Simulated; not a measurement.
# Cs4N3: from a guess to a relaxed structure, part 2 of 2

The task: take a trial cell of Cs4N3 to zero force and stress.

DFT PBE, scalar-relativistic, plane waves, PAW.

### Step 4. Rough relaxation on the coarse mesh

The input, input.yaml:

```yaml
crystal:
  lattice:
    - [5.79121004, 0.0, 0.0]
    - [0.0, 5.79121004, 0.0]
    - [0.0, 0.0, 5.79121004]
  atoms:
    - { symbol: Cs, position: [0.5, 0.5, 0.5] }
    - { symbol: Cs, position: [0.5, 0.0, 0.0] }
    - { symbol: Cs, position: [0.0, 0.5, 0.0] }
    - { symbol: Cs, position: [0.0, 0.0, 0.5] }
    - { symbol: "N", position: [0.5, 0.5, 0.0], spin: 1.0 }
    - { symbol: "N", position: [0.0, 0.5, 0.5], spin: 1.0 }
    - { symbol: "N", position: [0.5, 0.0, 0.5], spin: 1.0 }
basis:
  ecutwfc: 420
kpoints:
  mp_grid: { grid: [4, 4, 4] }
hamiltonian:
  xc: pbe
scf:
  occupations: { method: gaussian, width: 0.1 }
  lower_state_search: "off"
output:
  forces: true
  stress: true
  eigenvalues: true
  populations: true
magnetization:
  spin_polarized: true
relax:
  adjacent_minimum: "off"
  f_tol: 0.04
  max_steps: 70
  cell: { stress_tol: 0.4 }
```

Launch:

```bash
$ dft run input.yaml --threads 1 --pin off --max-ram 2048MiB --backend cpu --events-out ev --progress --plain --runs-dir out
```

Log:

```text
Warning: RAYON_NUM_THREADS=1 ignored (pool sized by the plan → 1); use --threads N
Engine: dft, aarch64-unknown-linux-gnu
Pseudopotentials: kind: paw
Pseudopotential: Cs, paw, valence charge 9, recommended cutoff 420 eV (normal), Cs.paw
Pseudopotential: N, paw, valence charge 5, recommended cutoff 420 eV (normal), N.paw
Functional definition: PBE
  parameter kappa = 0.804
  parameter beta = 0.06672455060314922
  exchange = pbe_x(kappa = kappa, mu = beta*pi^2/3)
  correlation = pbe_c(beta = beta)
Crystal: 7 atoms, lattice volume = 194.226 Å³
Basis set: ecut = 420 eV, 3791 PW (Γ), exchange–correlation on 80×80×80 points (8 copies of the dense FFT grid, shifted against one another)
Bands: 34, of which v1, the nominal top of the filled ones, is band 26 counted from 1 (25 counted from 0)
Symmetry: 48 space group operations
Space group: Pm-3m (ITA 221), of the structure as read, at distance tolerance 5.8e-5 Å
Magnetic group: BNS 221.92 (UNI 1594), of the structure as read, at distance tolerance 5.8e-5 Å
k-points: 10 of 64
Non-local potential: Cs, projectors of the file, l = 0: 3, l = 1: 2, l = 2: 2, l = 3: 2
Non-local potential: N, projectors of the file, l = 0: 2, l = 1: 2, l = 2: 1
PAW form: soft (Blöchl's): semilocal exchange-correlation on the pseudo side does not see the compensation charge
PAW one-centre angular grid: Cs, 194 points (default); XC on 64 Gauss nodes
PAW one-centre angular grid: N, 110 points (default); XC on 64 Gauss nodes
Initial density: superposition of atomic densities (chi_scale 0.1, normalization cell, long waves kept (reshape's long-wave potential 0.02 eV rms))
Starting moments: Σ|m| = 3 μB on 3 of 7 sites
Initial wavefunctions: pseudopotential atomic-orbital guess
Functional: x = pbe(κ = 0.804, μ = 0.2195149727645171), c = pbe(β = 0.06672455060314922)
iter 1 solved again at ethr=2.81e-3 eV; its pass at ethr=3.10e-3 eV (dr2=1.43e0 eV) is discarded
SCF iter   1: F=—  HF=-23826.379551 eV  |F-HF|=—  |Δ(HF+E_count)|=         —  Δρ=2.41e-2 (↑1.14e-2 ↓2.41e-2)  dr2=1.44e0  dr2_m=2.89e-1  M=4.684 μB ∫|m|=4.702 μB  β_m=1.00  ethr=2.81e-3  ⟨swp⟩=1.4  Hψ=4284  notcnv=0
preconditioner: auto → Kerker (q_TF=auto, 2.183 Å⁻¹)  [metal: Δε(μ)=0.023 eV  Ē_g=9.258 eV  σ=0.100 eV  W_gap=0.13  n_scr=32 (ndim 8)  ℏωp=17.5 eV  f_vac=0.000  D(μ)=12.11/eV (n_scr^D=122)]
spin=Collinear: Kerker preconditioning applied to the charge; magnetization (m = ρ↑ − ρ↓) channel mixes plain (no charge-response kernel on spin).
SCF iter   2: F=—  HF=-23826.433399 eV  |F-HF|=—  |Δ(HF+E_count)|=   5.38e-2  Δρ=1.19e-2 (↑6.21e-3 ↓1.19e-2)  dr2=5.71e-1  dr2_m=5.49e-2  M=5.000 μB ∫|m|=5.056 μB  β_m=1.00  ethr=2.81e-3  ⟨swp⟩=2.0  Hψ=878  notcnv=0
SCF iter   3: F=—  HF=-23826.462539 eV  |F-HF|=—  |Δ(HF+E_count)|=   2.91e-2  Δρ=4.07e-3 (↑3.96e-3 ↓4.07e-3)  dr2=2.50e-1  dr2_m=7.11e-3  M=5.000 μB ∫|m|=5.081 μB  β_m=1.00  ethr=1.12e-3  ⟨swp⟩=2.0  Hψ=965  notcnv=0  defer=13
SCF iter   4: F=—  HF=-23826.498864 eV  |F-HF|=—  |Δ(HF+E_count)|=   3.63e-2  Δρ=2.77e-3 (↑2.77e-3 ↓1.60e-3)  dr2=5.06e-2  dr2_m=1.47e-3  M=5.001 μB ∫|m|=5.086 μB  β_m=1.00  ethr=4.89e-4  ⟨swp⟩=2.4  Hψ=1263  notcnv=0  defer=41
SCF iter   5: F=—  HF=-23826.526616 eV  |F-HF|=—  |Δ(HF+E_count)|=   2.78e-2  Δρ=1.72e-3 (↑1.72e-3 ↓1.19e-3)  dr2=2.64e-2  dr2_m=4.32e-4  M=5.003 μB ∫|m|=5.093 μB  β_m=1.00  ethr=9.91e-5  ⟨swp⟩=1.6  Hψ=812  notcnv=0  defer=41
SCF iter   6: F=—  HF=-23826.547220 eV  |F-HF|=—  |Δ(HF+E_count)|=   2.06e-2  Δρ=6.27e-4 (↑4.90e-4 ↓6.27e-4)  dr2=5.49e-3  dr2_m=1.01e-4  M=5.005 μB ∫|m|=5.096 μB  β_m=1.00  ethr=5.19e-5  ⟨swp⟩=2.0  Hψ=1220  notcnv=0  defer=41
SCF iter   7: F=—  HF=-23826.554013 eV  |F-HF|=—  |Δ(HF+E_count)|=   6.79e-3  Δρ=8.40e-4 (↑7.23e-4 ↓8.40e-4)  dr2=2.22e-3  dr2_m=5.36e-5  M=5.003 μB ∫|m|=5.096 μB  β_m=0.30  ethr=1.08e-5  ⟨swp⟩=2.0  Hψ=1207  notcnv=0  defer=41
Mixer restart at iter 7: flushing history
spin-set hold released at iteration 7 (site moments contracting): the magnetisation degrees of freedom join the quasi-Newton model from the next iteration; the mixer history was flushed
SCF iter   8: F=—  HF=-23826.558678 eV  |F-HF|=—  |Δ(HF+E_count)|=   4.66e-3  Δρ=6.39e-4 (↑5.10e-4 ↓6.39e-4)  dr2=1.44e-3  dr2_m=3.98e-5  M=5.003 μB ∫|m|=5.098 μB  β_m=0.65  ethr=4.36e-6  ⟨swp⟩=1.4  Hψ=666  notcnv=0  defer=41
SCF iter   9: F=—  HF=-23826.564173 eV  |F-HF|=—  |Δ(HF+E_count)|=   5.50e-3  Δρ=1.50e-4 (↑1.50e-4 ↓1.38e-4)  dr2=1.95e-4  dr2_m=1.28e-5  M=5.003 μB ∫|m|=5.104 μB  β_m=0.80  ethr=2.82e-6  ⟨swp⟩=2.0  Hψ=1078  notcnv=0  defer=41
SCF iter  10: F=—  HF=-23826.564370 eV  |F-HF|=—  |Δ(HF+E_count)|=   1.96e-4  Δρ=7.88e-5 (↑5.69e-5 ↓7.88e-5)  dr2=7.15e-5  dr2_m=1.24e-6  M=5.004 μB ∫|m|=5.106 μB  β_m=0.90  ethr=3.82e-7  ⟨swp⟩=2.1  Hψ=1060  notcnv=0  defer=42
SCF iter  11: F=—  HF=-23826.564662 eV  |F-HF|=—  |Δ(HF+E_count)|=   2.92e-4  Δρ=1.86e-5 (↑1.17e-5 ↓1.86e-5)  dr2=5.77e-6  dr2_m=1.16e-7  M=5.003 μB ∫|m|=5.107 μB  β_m=0.95  ethr=1.40e-7  ⟨swp⟩=2.0  Hψ=1112  notcnv=0  defer=43
SCF iter  12: F=—  HF=-23826.564662 eV  |F-HF|=—  |Δ(HF+E_count)|=   6.24e-7  Δρ=8.48e-6 (↑8.10e-6 ↓8.48e-6)  dr2=2.07e-6  dr2_m=3.37e-8  M=5.003 μB ∫|m|=5.107 μB  β_m=0.97  ethr=1.13e-8  ⟨swp⟩=2.1  Hψ=1030  notcnv=0  defer=43
SCF iter  13: F=—  HF=-23826.564663 eV  |F-HF|=—  |Δ(HF+E_count)|=   4.33e-7  Δρ=3.45e-6 (↑3.45e-6 ↓2.85e-6)  dr2=1.27e-7  dr2_m=7.83e-9  M=5.003 μB ∫|m|=5.106 μB  β_m=0.99  ethr=4.06e-9  ⟨swp⟩=2.1  Hψ=1046  notcnv=0  defer=43
SCF iter  14: F=-23826.564663 eV  HF=-23826.564663 eV  |F-HF|=2.62e-9  |Δ(HF+E_count)|=   6.57e-8  Δρ=9.27e-7 (↑9.27e-7 ↓5.63e-7)  dr2=2.68e-9  dr2_m=6.57e-10  M=5.003 μB ∫|m|=5.106 μB  ethr=1.96e-10  ⟨swp⟩=12.0  Hψ=3130  notcnv=0
SCF 1 converged in 14 iterations: F = -23826.564663 eV  dr2 = 2.68e-9
relax step   1: F+E_penalty+E_count = -23826.56466279 eV  Δ(F+E_penalty+E_count) = +0.000e0 eV  max|allowed force component| = 6.168e-29 eV/Å  Δτ_max = 0.0000 Å  P = +5.564 GPa  Ω = 194.226 Å³  (14 SCF iters, dr2 threshold 1.00e-7 eV, accepted)
[... 18 lines left out ...]
relax step   2: F+E_penalty+E_count = -23827.14971067 eV  Δ(F+E_penalty+E_count) = -5.850e-1 eV  max|allowed force component| = 9.955e-30 eV/Å  Δτ_max = 0.0000 Å  P = +1.451 GPa  Ω = 224.039 Å³  energy of the carried Pulay correction = -2.383e-2 eV  (9 SCF iters, dr2 threshold 7.00e-7 eV, accepted)
[... 14 lines left out ...]
relax step   3: F+E_penalty+E_count = -23827.20828803 eV  Δ(F+E_penalty+E_count) = -5.858e-2 eV  max|allowed force component| = 3.146e-30 eV/Å  Δτ_max = 0.0000 Å  P = +0.280 GPa  Ω = 236.839 Å³  energy of the carried Pulay correction = -3.306e-2 eV  (8 SCF iters, dr2 threshold 7.00e-7 eV, accepted)
[... 14 lines left out ...]
relax step   4: F+E_penalty+E_count = -23827.29646130 eV  Δ(F+E_penalty+E_count) = -8.817e-2 eV  max|allowed force component| = 3.005e-30 eV/Å  Δτ_max = 0.0000 Å  P = +0.748 GPa  Ω = 236.839 Å³  stress off target by 7.48e-1 GPa  SCF on the basis re-selected at this cell (its energy is not comparable with the rows above)  (8 SCF iters)
[... 14 lines left out ...]
relax step   5: F+E_penalty+E_count = -23827.31449188 eV  Δ(F+E_penalty+E_count) = -1.803e-2 eV  max|allowed force component| = 6.438e-30 eV/Å  Δτ_max = 0.0000 Å  P = +0.188 GPa  Ω = 245.668 Å³  energy of the carried Pulay correction = -7.279e-3 eV  (7 SCF iters, dr2 threshold 7.00e-7 eV, accepted)
[... 9 lines left out ...]
relax step   6: F+E_penalty+E_count = -23827.32169111 eV  Δ(F+E_penalty+E_count) = -7.199e-3 eV  max|allowed force component| = 3.216e-30 eV/Å  Δτ_max = 0.0000 Å  P = +0.194 GPa  Ω = 245.668 Å³  stress off target by 1.94e-1 GPa  SCF on the basis re-selected at this cell (its energy is not comparable with the rows above)  (5 SCF iters)
basis re-selected at this cell: Δ(F+E_penalty+E_count) = -7.199e-3 eV, ΔP = +0.005 GPa vs the last step (what re-selecting the basis moved, of the pressure what is left beyond the Pulay correction that the steps carried, after the strain that the cell walked since its last selection, with what the two solves' SCF thresholds leave and, on support functions, any second-order correction that the steps lacked; it is no measure of the basis error at this ecutwfc). This SCF's stress stands 1.94e-1 GPa from its target on what of the cell is left free (relax.cell.stress_tol is 4.00e-1 GPa) and its largest allowed force component is 3.22e-30 eV/Å (relax.f_tol is 4.00e-2 eV/Å): within both
SCF converged after 5 iterations
Magnetization: 5.0073 μB (28.0037 up, 22.9963 down)
Absolute magnetization: 5.2385 μB (∫|ρ↑−ρ↓|, with the PAW one-centre terms)
Spin contamination: 0.0988 ħ² per cell (⟨S²⟩ above its minimum at these occupations)
Per-site moments (μB) at R_I (Å): [(0.09148651697911865, 1.2917453041516456), (0.024089849344636146, 1.2917453041516456), (0.024089849344635966, 1.2917453041516456), (0.02408984934463569, 1.2917453041516456), (1.561777155809018, 1.2917453041516456), (1.5617771558090159, 1.2917453041516456), (1.561777155809017, 1.2917453041516456)]
Free energy (F): -23827.321691 eV
Harris-Foulkes:  -23827.321691 eV  (|F-HF|=3.64e-9)
Internal energy: -23827.270599 eV  (E = F + TS)
E sigma→0 (E₀):  -23827.296145 eV
Entropy (-TS):   -0.051092 eV (-7.299 meV/atom)
Fermi energy:    5.282489 eV
--- Per-component energies (eV) ---
  E_band       = -205.349930
  E_kinetic    = 942.405019
  E_local      = -1699.695459  (includes V_loc(G=0)·N_el)
  E_nonlocal   = 262.359142
  E_hartree    = 577.924437
  E_xc         = -873.332121
  E_vxc        = -728.980978  (∫ρ·V_xc dr)
  E_paw        = -20645.923696  (= ΣΔE_a)
  E_vpaw       = -137.287615  (= ΣTr[D̂ρ^β])
  E_aug_tail   = 0.000249  (compensation charges beyond the density's cutoff)
  E_ewald      = -2391.008170
  E_smearing   = -0.051092  (= −TS)
  E_closure    = -0.000000  (closes the sum)
  Σ components = -23827.321691   (vs F -23827.321691, Δ=0.00e0)
--- Forces (eV/Å), atoms counted from 1 ---
  atom   1  Cs     0.00000000    -0.00000000     0.00000000
  atom   2  Cs     0.00000000    -0.00000000     0.00000000
  atom   3  Cs     0.00000000     0.00000000    -0.00000000
  atom   4  Cs     0.00000000     0.00000000    -0.00000000
  atom   5  N      0.00000000     0.00000000     0.00000000
  atom   6  N      0.00000000     0.00000000    -0.00000000
  atom   7  N      0.00000000    -0.00000000     0.00000000
  max |Σ_I F_I| component: 5.19e-30 eV/Å
--- Stress (GPa, compression-positive) ---
        0.193821       0.000000      -0.000000
        0.000000       0.193821       0.000000
       -0.000000       0.000000       0.193821
  P = ⅓ Tr σ = 0.1938 GPa (1.938 kbar)
--- Band table (eV; the first three rows and the last of 20) ---
  k-point 0 ↑: bands = ["-16.9589", "-16.8481", "-16.8481", "-16.1242", "-7.6249", "-7.6249", "-7.5832", "-4.2917", "-4.2917", "-4.2917", "-3.6598", "-3.6598", "-3.6598", "-3.6597", "-3.6597", "-3.6597", "-2.9886", "-2.9886", "-2.9886", "3.7017", "3.7017", "3.7017", "4.1756", "4.1756", "4.1756", "4.1783", "4.1783", "4.1783", "5.3338", "7.4823", "7.4823", "7.4823", "8.6570", "9.7037"]
[... 3 lines left out ...]
--- Relaxed structure (4 steps of the walk, 4 accepted, 2 SCFs on fresh bases) ---
  F+E_penalty+E_count = -23827.32169111 eV   max|allowed force component| = 3.216e-30 eV/Å   (the final SCF, on the basis selected at the relaxed cell)
  cell:  # Å, volume = 245.6681 Å³
    - [6.263007535280705, -2.547844822262283e-34, 8.552847072295025e-50]
    - [1.5427501325351916e-33, 6.263007535280705, -5.7777898331617076e-34]
    - [8.552847072295025e-50, -5.7777898331617076e-34, 6.263007535280705]
  atoms:
    - { symbol: Cs, position: [0.5, 0.5, 0.5] }
    - { symbol: Cs, position: [0.5, -1.9161841551259722e-34, -9.343377285328621e-35] }
    - { symbol: Cs, position: [1.2273080332462633e-34, 0.5, -4.909232132967856e-35] }
    - { symbol: Cs, position: [-3.650251634351534e-34, 1.6311319667597146e-34, 0.5] }
    - { symbol: N, position: [0.5, 0.5, 8.393203324101326e-35] }
    - { symbol: N, position: [-6.754153240999229e-34, 0.5, 0.5] }
    - { symbol: N, position: [0.5, 3.008884210553166e-35, 0.5] }
--- Löwdin populations: 7 sites ---
  site symbol       q [e]    m [muB]
     0     Cs      8.1761     0.0193
     1     Cs      8.1895    -0.0339
     2     Cs      8.1895    -0.0339
     3     Cs      8.1895    -0.0339
     4      N      5.9049     1.7154
     5      N      5.9049     1.7154
     6      N      5.9049     1.7154
  spilling = 0.010600 (of n_electrons = 51.000000)
```

Run time: 60 s. Hardware: 1 thread of Arm Neoverse V2, shared host; peak memory 0.55 GiB.

The steps of the relaxation:

```
step  E - E(step 1) (eV/cell)  largest force component (eV/Å)  pressure (GPa)  volume (Å³)
   1                   0.0000                          0.0000            5.56       194.23
   2                  -0.5850                          0.0000            1.45       224.04
   3                  -0.6436                          0.0000            0.28       236.84
   4                  -0.7318                          0.0000            0.75       236.84
   5                  -0.7498                          0.0000            0.19       245.67
   6                  -0.7570                          0.0000            0.19       245.67
```

Step 1 is the start. Steps 4, 6 each repeat the geometry before them on a plane-wave basis chosen anew, so the energy can jump there without any move.

|  | before | after | change |
| --- | --- | --- | --- |
| a (Å) | 5.791 | 6.263 | +8.1 % |
| b (Å) | 5.791 | 6.263 | +8.1 % |
| c (Å) | 5.791 | 6.263 | +8.1 % |
| volume (Å³/atom) | 27.75 | 35.10 | +26.5 % |
| shortest distance (Å) | 2.896 | 3.132 | +8.1 % |
| space group (0.01 Å) | Pm-3m | Pm-3m | same |

The run keeps the 48 symmetry operations of the start, so it could not have lowered the symmetry.

Site by site:

```tsv
atom	moment in the atom's sphere (μB)	Löwdin electrons
Cs1	0.09	8.18
Cs2	0.02	8.19
Cs3	0.02	8.19
Cs4	0.02	8.19
N5	1.56	5.90
N6	1.56	5.90
N7	1.56	5.90
```

The Löwdin counts miss 0.54 of the 51 electrons, which the atomic orbitals do not span, so they are no charges.

### Step 5. Final relaxation

The end of the coarse run is made exact in the group found at a tolerance of 0.06 Å and reduced to its primitive cell.

The input, input.yaml:

```yaml
crystal:
  lattice:
    - [6.2630075353, 0.0, 0.0]
    - [0.0, 6.2630075353, 0.0]
    - [0.0, 0.0, 6.2630075353]
  atoms:
    - { symbol: Cs, position: [0.5, 0.5, 0.5] }
    - { symbol: Cs, position: [0.5, 0.0, 0.0] }
    - { symbol: Cs, position: [0.0, 0.5, 0.0] }
    - { symbol: Cs, position: [0.0, 0.0, 0.5] }
    - { symbol: "N", position: [0.5, 0.5, 0.0], spin: 1.72 }
    - { symbol: "N", position: [0.0, 0.5, 0.5], spin: 1.72 }
    - { symbol: "N", position: [0.5, 0.0, 0.5], spin: 1.72 }
basis:
  ecutwfc: 420
kpoints:
  mp_grid: { grid: [6, 6, 6] }
hamiltonian:
  xc: pbe
scf:
  occupations: { method: gaussian, width: 0.1 }
output:
  forces: true
  stress: true
  eigenvalues: true
  populations: true
magnetization:
  spin_polarized: true
relax:
  adjacent_minimum: "off"
  f_tol: 0.01
  max_steps: 80
  cell: { stress_tol: 0.05 }
```

Launch:

```bash
$ dft run input.yaml --threads 1 --pin off --max-ram 2048MiB --backend cpu --events-out ev --progress --plain --runs-dir out
```

Log (excerpt; [...] marks lines left out):

```text
Warning: RAYON_NUM_THREADS=1 ignored (pool sized by the plan → 1); use --threads N
[...]
Pseudopotentials: kind: paw
Pseudopotential: Cs, paw, valence charge 9, recommended cutoff 420 eV (normal), Cs.paw
Pseudopotential: N, paw, valence charge 5, recommended cutoff 420 eV (normal), N.paw
Functional definition: PBE
[...]
Crystal: 7 atoms, lattice volume = 245.668 Å³
Basis set: ecut = 420 eV, 4801 PW (Γ), exchange–correlation on 90×90×90 points (8 copies of the dense FFT grid, shifted against one another)
Bands: 36, of which v1, the nominal top of the filled ones, is band 26 counted from 1 (25 counted from 0)
Symmetry: 48 space group operations
Space group: Pm-3m (ITA 221), of the structure as read, at distance tolerance 6.3e-5 Å
Magnetic group: BNS 221.92 (UNI 1594), of the structure as read, at distance tolerance 6.3e-5 Å
k-points: 20 of 216
[...]
Starting moments: Σ|m| = 5.16 μB on 3 of 7 sites
[...]
  cell:  # Å, volume = 245.6681 Å³
    - [6.2630075353, 0.0, 0.0]
    - [0.0, 6.2630075353, 0.0]
    - [0.0, 0.0, 6.2630075353]
  atoms:
    - { symbol: Cs, position: [0.49999999999999994, 0.49999999999999994, 0.49999999999999994] }
    - { symbol: Cs, position: [0.49999999999999994, 0.0, 0.0] }
    - { symbol: Cs, position: [0.0, 0.49999999999999994, 0.0] }
    - { symbol: Cs, position: [0.0, 0.0, 0.49999999999999994] }
    - { symbol: N, position: [0.49999999999999994, 0.49999999999999994, 0.0] }
    - { symbol: N, position: [0.0, 0.49999999999999994, 0.49999999999999994] }
    - { symbol: N, position: [0.49999999999999994, 0.0, 0.49999999999999994] }
--- Löwdin populations: 7 sites ---
  site symbol       q [e]    m [muB]
     0     Cs      8.1918     0.0042
     1     Cs      8.1846    -0.0298
     2     Cs      8.1846    -0.0298
     3     Cs      8.1846    -0.0298
     4      N      5.9034     1.7204
     5      N      5.9034     1.7204
     6      N      5.9034     1.7204
  spilling = 0.010666 (of n_electrons = 51.000000)
```

It took 59 s on 1 thread of Arm Neoverse V2, shared host; peak memory 0.63 GiB.

The steps of the relaxation:

```csv
step,E - E(step 1) (eV/cell),largest force component (eV/Å),pressure (GPa),volume (Å³)
1,0.0000,0.0000,0.01,245.67
2,0.0000,0.0000,0.01,245.67
```

Step 1 is the start. Step 2 repeats the geometry before it on a plane-wave basis chosen anew for that cell, so its energy need not be comparable with the rows above.

|  | before | after | change |
| --- | --- | --- | --- |
| a (Å) | 6.263 | 6.263 | 0.0 % |
| b (Å) | 6.263 | 6.263 | 0.0 % |
| c (Å) | 6.263 | 6.263 | 0.0 % |
| volume (Å³/atom) | 35.10 | 35.10 | 0.0 % |
| shortest distance (Å) | 3.132 | 3.132 | 0.0 % |
| space group (0.01 Å) | Pm-3m | Pm-3m | same |

Forces and stress were held to the start's 48 operations: a distortion of lower symmetry was not tested.

Per atom:

```tsv
atom	moment in the atom's sphere (μB)	Löwdin electrons
Cs1	0.09	8.19
Cs2	0.03	8.18
Cs3	0.03	8.18
Cs4	0.03	8.18
N5	1.57	5.90
N6	1.57	5.90
N7	1.57	5.90
```

The Löwdin counts miss 0.54 of the 51 electrons, which the atomic orbitals do not span, so they are no charges.

### Step 6. Summary of results

What follows sums up all 2 parts. Changes of volume or cell count from the first structure of part 1.

| quantity | value |
| --- | --- |
| symmetry at the end (tolerance 0.05 Å) | space group Pm-3m (No. 221) |
| conventional cell | a = 6.263 Å, b = 6.263 Å, c = 6.263 Å, α = 90.00°, β = 90.00°, γ = 90.00° |
| volume | 35.10 Å³/atom |
| energy over the elements (uncorrected; H, N, O, F and Cl as molecules) | +1.11 eV/atom |
| gap on the mesh | none (metal) |
| total moment | 5.01 μB/cell |

**Reading.** The space group Pm-3m (No. 221) is kept, and the volume per atom grows by 26.5 % from the first guess. With a positive formation energy it can't be a ground state. No finished test with a distortion of lower symmetry is shown, so the end may be a saddle point. Other magnetic orders were not searched.
